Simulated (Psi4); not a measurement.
# C2H6AlF (SMILES [CH3][Al]([CH3])[F]): a chain of runs

Wanted: a series of 15 runs (TPSSh-D3(BJ)/def2-SVP, UTPSSh-D3(BJ)/def2-SVP) of C2H6AlF and its partners. 

The calculation is run with Psi4 1.11.

### Step 1. The system as given

C2H6AlF has 10 atoms, charge 0, and is taken as a singlet. As SMILES, `[CH3][Al]([CH3])[F]`. The shape is that of a PBE0-D4/def2-TZVP optimisation.

Bond lengths: C1–Al2 1.943 Å, Al2–C3 1.942 Å, Al2–F4 1.659 Å, C1–H5 1.092 Å, C1–H6 1.095 Å, C1–H7 1.095 Å, C3–H8 1.095 Å, C3–H9 1.093 Å, C3–H10 1.095 Å. Some angles: C1–Al2–C3 126.3°, C1–Al2–F4 117.4°, C3–Al2–F4 116.3°, Al2–C1–H5 112.4°, Al2–C1–H6 110.9°, Al2–C1–H7 111.1°, Al2–C3–H8 110.9°, Al2–C3–H9 112.6°, Al2–C3–H10 110.9°, H5–C1–H6 107.9°.

### Step 2. A single-point energy at TPSSh-D3(BJ)/def2-SVP (density fitting) (run 1)

File input.dat:

```
memory 1.6 GB

molecule geom {
  0 1
  C     -1.07090779     2.66942712    -1.62232988
  Al    -0.54537496    -0.84149504    -0.68842723
  C      1.50176535    -2.06565963     2.10175340
  F     -1.97911017    -3.02469564    -2.42130608
  H     -2.23819162     2.86690350    -3.31250092
  H     -1.99177134     3.71028827    -0.08843918
  H      0.73151298     3.62317190    -1.97249613
  H      0.35791413    -3.16850379     3.42645141
  H      2.39957423    -0.53630427     3.15962208
  H      2.99181440    -3.33026435     1.42371966
  units bohr
  symmetry c1
}

set {
  basis def2-SVP
}

e = energy('tpssh-d3(bj)')
```

Command:

```console
psi4 -i input.dat -o output.dat -n 1
```

output.dat, shortened:

```text
[...]
  Running in c1 symmetry.
[...]
  Nuclear repulsion =  153.324374769205093
[...]
  Multiplicity = 1
[...]
  Nalpha       = 20
  Nbeta        = 20
[...]
    Number of basis functions: 90
[...]
   @DF-RKS iter   1:  -421.45355252740069   -3.49398e-01   1.15898e-02 ADIIS/DIIS
[...]
   @DF-RKS iter   8:  -421.99697760330008   -1.48980e-08   9.16950e-07 DIIS
[...]
    Orbital Energies [Eh]
    ---------------------
    Doubly Occupied:
       1A    -55.898221     2A    -24.550706     3A    -10.102220
       4A    -10.101914     5A     -4.073235     6A     -2.625305
       7A     -2.618733     8A     -2.614726     9A     -1.073899
      10A     -0.659445    11A     -0.650996    12A     -0.414300
      13A     -0.383637    14A     -0.383529    15A     -0.380578
      16A     -0.375919    17A     -0.357883    18A     -0.353784
      19A     -0.322348    20A     -0.263480
[...]
  @DF-RKS Final Energy:  -421.99697760330008
   => Energetics <=
    Nuclear Repulsion Energy =            153.3243747692050931
    One-Electron Energy =                -888.0844333866072020
    Two-Electron Energy =                 351.0075882343459170
    DFT Exchange-Correlation Energy =     -38.2381393967635219
    Empirical Dispersion Energy =          -0.0063678234803428
    VV10 Nonlocal Energy =                  0.0000000000000000
    Total Energy =                       -421.9969776033000812
[...]
 Multipole Moments:
 ------------------------------------------------------------------------------------
     Multipole            Electronic (a.u.)      Nuclear  (a.u.)        Total (a.u.)
 ------------------------------------------------------------------------------------
 L = 1.  Multiply by 2.5417464519 to convert [e a0] to [Debye]
 Dipole X            :         -3.2294786            3.5448471            0.3153685
 Dipole Y            :         -4.8395025            5.3152959            0.4757935
 Dipole Z            :         -3.9400717            4.3220312            0.3819595
 Magnitude           :                                                    0.6868259
[...]
```


### Step 3. The distorted shape: a single-point energy at TPSSh-D3(BJ)/def2-SVP (density fitting) (run 2)

File input.dat:

```
memory 1600 mb

molecule {
  C     -0.657494     1.325061    -0.753351
  Al    -0.379394    -0.532839    -0.259151
  C      0.703906    -1.180639     1.217349
  F     -1.138094    -1.688139    -1.176151
  H     -1.275194     1.429561    -1.647751
  H     -1.144794     1.875861     0.058349
  H      0.296306     1.829761    -0.938651
  H      0.189400    -1.676700     1.813200
  H      1.179006    -0.371339     1.777149
  H      1.492406    -1.849839     0.858549
  units angstrom
  symmetry c1
}

set globals {
  basis def2-SVP
}

e_tot, wfn = energy('tpssh-d3(bj)', return_wfn=True)
print_variables()
```

Command:

```console
psi4 input.dat output.dat -n 1
```

output.dat, shortened:

```text
[...]
  Running in c1 symmetry.
[...]
  Nuclear repulsion =  154.065993949635384
[...]
  Multiplicity = 1
[...]
  Nalpha       = 20
  Nbeta        = 20
[...]
    Number of basis functions: 90
[...]
   @DF-RKS iter   1:  -421.40238335006228   -2.81150e-01   1.18655e-02 ADIIS/DIIS
[...]
   @DF-RKS iter   9:  -421.97115281752258   -1.32181e-08   1.20759e-07 DIIS
[...]
    Orbital Energies [Eh]
    ---------------------
    Doubly Occupied:
       1A    -55.897654     2A    -24.550808     3A    -10.101719
       4A    -10.085669     5A     -4.072753     6A     -2.624834
       7A     -2.618241     8A     -2.614229     9A     -1.073996
      10A     -0.673615    11A     -0.654201    12A     -0.414576
      13A     -0.398904    14A     -0.382868    15A     -0.380588
      16A     -0.377699    17A     -0.358527    18A     -0.354180
      19A     -0.322126    20A     -0.263166
[...]
  @DF-RKS Final Energy:  -421.97115281752258
   => Energetics <=
    Nuclear Repulsion Energy =            154.0659939496353843
    One-Electron Energy =                -889.4451733614489513
    Two-Electron Energy =                 351.7118871170267198
    DFT Exchange-Correlation Energy =     -38.2974750094379459
    Empirical Dispersion Energy =          -0.0063855132978040
    VV10 Nonlocal Energy =                  0.0000000000000000
    Total Energy =                       -421.9711528175225794
[...]
 Multipole Moments:
 ------------------------------------------------------------------------------------
     Multipole            Electronic (a.u.)      Nuclear  (a.u.)        Total (a.u.)
 ------------------------------------------------------------------------------------
 L = 1.  Multiply by 2.5417464519 to convert [e a0] to [Debye]
 Dipole X            :         -3.3194169            3.6254454            0.3060285
 Dipole Y            :         -4.9320887            5.3930048            0.4609161
 Dipole Z            :         -3.8316309            4.2286899            0.3970590
 Magnitude           :                                                    0.6809940
[...]
```


Runs 3 to 7 aren't shown in full; the table further down has their settings and results.

### Step 4. The distorted shape: the energy at TPSSh-D3(BJ)/def2-SVP (density fitting) (run 8)

File calc.inp:

```
memory 1600 MB

molecule {
  0 1
  C     -0.082442     1.879497    -1.419320
  Al     0.195658     0.021597    -0.925120
  C      1.278958    -0.626203     0.551380
  F     -0.563042    -1.133703    -1.842120
  H     -0.700142     1.983997    -2.313720
  H     -0.569742     2.430297    -0.607620
  H      0.871358     2.384197    -1.604620
  H      0.189400    -1.676700     1.813200
  H      1.754058     0.183097     1.111180
  H      2.067458    -1.295403     0.192580
  symmetry c1
}

set basis def2-SVP
set reference rks

e_tot = energy('tpssh-d3bj2b')
print_variables()
```

Command:

```console
psi4 calc.inp calc.out -n 1
```

calc.out, shortened:

```text
[...]
  Running in c1 symmetry.
[...]
  Nuclear repulsion =  150.975331228402439
[...]
  Multiplicity = 1
[...]
  Nalpha       = 20
  Nbeta        = 20
[...]
    Number of basis functions: 90
[...]
   @DF-RKS iter   1:  -421.18212344884921   -2.75350e-01   1.22130e-02 ADIIS/DIIS
[...]
   @DF-RKS iter  10:  -421.87617261160096   -1.11009e-08   1.94157e-07 DIIS
[...]
    Orbital Energies [Eh]
    ---------------------
    Doubly Occupied:
       1A    -55.906828     2A    -24.552775     3A    -10.157532
       4A    -10.109142     5A     -4.081487     6A     -2.633445
       7A     -2.627049     8A     -2.623102     9A     -1.075870
      10A     -0.662592    11A     -0.641726    12A     -0.417485
      13A     -0.397443    14A     -0.387416    15A     -0.385563
      16A     -0.361456    17A     -0.358459    18A     -0.333626
      19A     -0.295679    20A     -0.265263
[...]
  @DF-RKS Final Energy:  -421.87617261160096
   => Energetics <=
    Nuclear Repulsion Energy =            150.9753312284024389
    One-Electron Energy =                -883.1110740254553093
    Two-Electron Energy =                 348.3495608364203235
    DFT Exchange-Correlation Energy =     -38.0830702748906162
    Empirical Dispersion Energy =          -0.0069203760777770
    VV10 Nonlocal Energy =                  0.0000000000000000
    Total Energy =                       -421.8761726116009640
[...]
 Multipole Moments:
 ------------------------------------------------------------------------------------
     Multipole            Electronic (a.u.)      Nuclear  (a.u.)        Total (a.u.)
 ------------------------------------------------------------------------------------
 L = 1.  Multiply by 2.5417464519 to convert [e a0] to [Debye]
 Dipole X            :         -2.6144426            3.1149688            0.5005261
 Dipole Y            :         -4.1840631            4.9008290            0.7167659
 Dipole Z            :         -4.6990493            4.8198740            0.1208248
 Magnitude           :                                                    0.8825409
[...]
```


Runs 9 to 14 aren't shown in full; the table further down has their settings and results.

(Part 1 of 2 ends here.)

Timing: 15 timed runs behind this took 7.5 s to 9.1 min of wall time each (median 39 s), on one thread of Intel Xeon at 2.5 GHz (Skylake/Cascade Lake). The hosts were shared with other jobs.
